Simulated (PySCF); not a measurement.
# CH3FMgO (SMILES C[O][Mg][F]): MP2/pcseg-0

What is the vertical ionisation energy of CH3FMgO at MP2/pcseg-0? The job is set up through a Python script.

The calculation is run with PySCF 2.14.0.

### 1 The molecule

CH3FMgO has 7 atoms, charge 0, and is taken as a singlet. As SMILES, `C[O][Mg][F]`. Geometry: relaxed at PBE0-D4/def2-TZVP.

Bond lengths: C1–O2 1.378 Å, O2–Mg3 1.751 Å, Mg3–F4 1.751 Å, C1–H5 1.099 Å, C1–H6 1.099 Å, C1–H7 1.099 Å. Angles: C1–O2–Mg3 179.9°, O2–Mg3–F4 180.0°, O2–C1–H5 111.7°, O2–C1–H6 111.7°, O2–C1–H7 111.7°, H5–C1–H6 107.2°, H5–C1–H7 107.2°, H6–C1–H7 107.2°.

### 2 A single-point energy at MP2/pcseg-0

Input file job.py:

```python
from pyscf import gto, scf, mp

mol = gto.M(
    atom='''
C        0.037100       1.151300       0.108000
O        0.003500      -0.219500      -0.025400
Mg      -0.038900      -1.961400      -0.198500
F       -0.081300      -3.703000      -0.371700
H       -0.803400       1.630300      -0.413600
H       -0.017500       1.457700       1.162100
H        0.961800       1.576700      -0.306600
''',
    spin=0,
    max_memory=1860,
    basis='pcseg-0',
    verbose=4,
)

mf = scf.RHF(mol)
mf.conv_tol = 1e-10
mf.kernel()
if not mf.converged:
    mf = mf.newton().run(mf.mo_coeff, mf.mo_occ)

pt = mp.MP2(mf, frozen=4).run()
energy = pt.e_tot
print('E(%s) = %.9f' % ('MP2', energy))
```

Launch:

```
$ OMP_NUM_THREADS=1 python job.py
```

The log of the run:

```text
PySCF version 2.14.0

[INPUT] num. atoms = 7
[INPUT] num. electrons = 38
[INPUT] charge = 0
[INPUT] spin (= nelec alpha-beta = 2S) = 0
[INPUT] symmetry False subgroup None
[INPUT] Mole.unit = angstrom
[INPUT] Symbol           X                Y                Z      unit          X                Y                Z       unit  Magmom
[INPUT]  1 C      0.037100000000   1.151300000000   0.108000000000 AA    0.070108839221   2.175641687212   0.204090421453 Bohr   0.0
[INPUT]  2 O      0.003500000000  -0.219500000000  -0.025400000000 AA    0.006614041436  -0.414794884342  -0.047999043564 Bohr   0.0
[INPUT]  3 Mg    -0.038900000000  -1.961400000000  -0.198500000000 AA   -0.073510346246  -3.706508820722  -0.375110635726 Bohr   0.0
[INPUT]  4 F     -0.081300000000  -3.703000000000  -0.371700000000 AA   -0.153634733927  -6.997655839264  -0.702411200501 Bohr   0.0
[INPUT]  5 H     -0.803400000000   1.630300000000  -0.413600000000 AA   -1.518205968476   3.080820500878  -0.781590725120 Bohr   0.0
[INPUT]  6 H     -0.017500000000   1.457700000000   1.162100000000 AA   -0.033070207180   2.754653771778   2.196050729357 Bohr   0.0
[INPUT]  7 H      0.961800000000   1.576700000000  -0.306600000000 AA    1.817538586607   2.979531180602  -0.579390029792 Bohr   0.0

nuclear repulsion = 132.585519482463
number of shells = 11
number of NR pGTOs = 78
number of NR cGTOs = 43
basis = pcseg-0
ecp = {}

******** <class 'pyscf.scf.hf.RHF'> ********
method = RHF
initial guess = minao
damping factor = 0
level_shift factor = 0
DIIS = <class 'pyscf.scf.diis.CDIIS'>
diis_start_cycle = 1
diis_space = 8
diis_damp = 0
SCF conv_tol = 1e-10
SCF conv_tol_grad = None
SCF max_cycles = 50
direct_scf = True
direct_scf_tol = 1e-13
Set gradient conv threshold to 1e-05
Initial guess from minao.
init E= -412.608989922653
  HOMO = -0.35592282040474  LUMO = -0.117390682333768  gap/eV = 6.49079
cycle= 1 E= -412.618258056643  delta_E= -0.00927  |g|= 0.755  |ddm|= 2.51
  HOMO = -0.313788881479978  LUMO = 0.0513797522265853  gap/eV = 9.93674
cycle= 2 E= -412.691972819208  delta_E= -0.0737  |g|= 0.437  |ddm|= 0.769
  HOMO = -0.393008799890778  LUMO = 0.0449916047789838  gap/eV = 11.91860
cycle= 3 E= -412.72063185008  delta_E= -0.0287  |g|= 0.0299  |ddm|= 0.265
  HOMO = -0.385491730146908  LUMO = 0.0455498739034197  gap/eV = 11.72924
cycle= 4 E= -412.721005209844  delta_E= -0.000373  |g|= 0.00906  |ddm|= 0.047
  HOMO = -0.388099308099784  LUMO = 0.0453426434114435  gap/eV = 11.79456
cycle= 5 E= -412.721026519838  delta_E= -2.13e-05  |g|= 0.00223  |ddm|= 0.00976
  HOMO = -0.387823896130513  LUMO = 0.0452550007571619  gap/eV = 11.78468
cycle= 6 E= -412.721028959128  delta_E= -2.44e-06  |g|= 0.000606  |ddm|= 0.00434
  HOMO = -0.387804536407167  LUMO = 0.0452228284084377  gap/eV = 11.78327
cycle= 7 E= -412.721029112335  delta_E= -1.53e-07  |g|= 0.000158  |ddm|= 0.00104
  HOMO = -0.387829401186405  LUMO = 0.0452103075016823  gap/eV = 11.78361
cycle= 8 E= -412.72102912409  delta_E= -1.18e-08  |g|= 2.19e-05  |ddm|= 0.00032
  HOMO = -0.387831320461547  LUMO = 0.0452090824823905  gap/eV = 11.78363
cycle= 9 E= -412.721029124326  delta_E= -2.36e-10  |g|= 3.9e-06  |ddm|= 3.89e-05
  HOMO = -0.387831451962562  LUMO = 0.045208964189706  gap/eV = 11.78363
cycle= 10 E= -412.721029124339  delta_E= -1.26e-11  |g|= 9.11e-07  |ddm|= 8.19e-06
  HOMO = -0.387831524109548  LUMO = 0.0452089580284469  gap/eV = 11.78363
Extra cycle  E= -412.721029124338  delta_E= 7.96e-13  |g|= 3.87e-07  |ddm|= 1.3e-06
converged SCF energy = -412.721029124338

******** <class 'pyscf.mp.mp2.RMP2'> ********
nocc = 15, nmo = 39
frozen orbitals 4
E(RMP2) = -413.067185702569  E_corr = -0.346156578230712
E(SCS-RMP2) = -413.06218618419  E_corr = -0.341157059851762
E_corr(same-spin) = -0.0856509623366459
E_corr(oppo-spin) = -0.260505615894067
E(MP2) = -413.067185703
```

Run time: 0.92 s. Hardware: 1 thread of Arm Neoverse V1, shared host; peak memory 0.12 GiB.

### 3 The doublet cation at the same level

Input file start.xyz:

```xyz
7
CH3FMgO
C      0.037100     1.151300     0.108000
O      0.003500    -0.219500    -0.025400
Mg    -0.038900    -1.961400    -0.198500
F     -0.081300    -3.703000    -0.371700
H     -0.803400     1.630300    -0.413600
H     -0.017500     1.457700     1.162100
H      0.961800     1.576700    -0.306600
```

Input file run.py:

```python
from pyscf import gto, scf, mp

molecule = gto.M(
    atom='start.xyz',
    spin=1,
    max_memory=1860,
    verbose=3,
    basis='pcseg-0',
    charge=1,
)

calc0 = scf.UHF(molecule)
calc0.conv_tol = 1e-10
calc0.kernel()
if not calc0.converged:
    calc0 = calc0.newton().run(calc0.mo_coeff, calc0.mo_occ)

pt = mp.MP2(calc0, frozen=4).run()
e_final = pt.e_tot
print('E = %.10f Eh' % e_final)
```

Launch:

```
$ OMP_NUM_THREADS=1 python run.py
```

The log of the run:

```text
converged SCF energy = -412.41864525749  <S^2> = 0.75660721  2S+1 = 2.0065963
E(UMP2) = -412.734658368748  E_corr = -0.316013111258129
E(SCS-UMP2) = -412.730329900065  E_corr = -0.311684642574571
E = -412.7346583687 Eh
```

Wall time 1.1 s (1 thread of Arm Neoverse V1, shared host); peak memory 0.12 GiB.

### 4 Summary of results

Level: MP2/pcseg-0, 4 core orbitals frozen.

```
                                                                  quantity          value
                                             singlet CH3FMgO: total energy  -413.06719 Eh
                     singlet CH3FMgO: dipole moment (Hartree–Fock density)         1.91 D
                      singlet CH3FMgO: HOMO energy (Hartree–Fock orbitals)      -10.55 eV
                      singlet CH3FMgO: LUMO energy (Hartree–Fock orbitals)        1.23 eV
                    singlet CH3FMgO: HOMO–LUMO gap (Hartree–Fock orbitals)       11.78 eV
              singlet CH3FMgO: correlation energy (4 core orbitals frozen)     -346.2 mEh
                                              doublet cation: total energy  -412.73466 Eh
doublet cation: HOMO energy (Hartree–Fock orbitals) (highest over α and β)      -18.20 eV
 doublet cation: LUMO energy (Hartree–Fock orbitals) (lowest over α and β)       -6.11 eV
               doublet cation: correlation energy (4 core orbitals frozen)     -316.0 mEh
                         doublet cation: ⟨S²⟩ of the reference determinant          0.757
                        vertical ionisation energy (to the doublet cation)       9.049 eV
```

**Reading.** The vertical ionisation energy comes to 9.05 eV (209 kcal/mol). Mulliken charges (singlet CH3FMgO) of the mean-field density run from -1.12 on O2 to +1.46 on Mg3; they depend strongly on the basis.
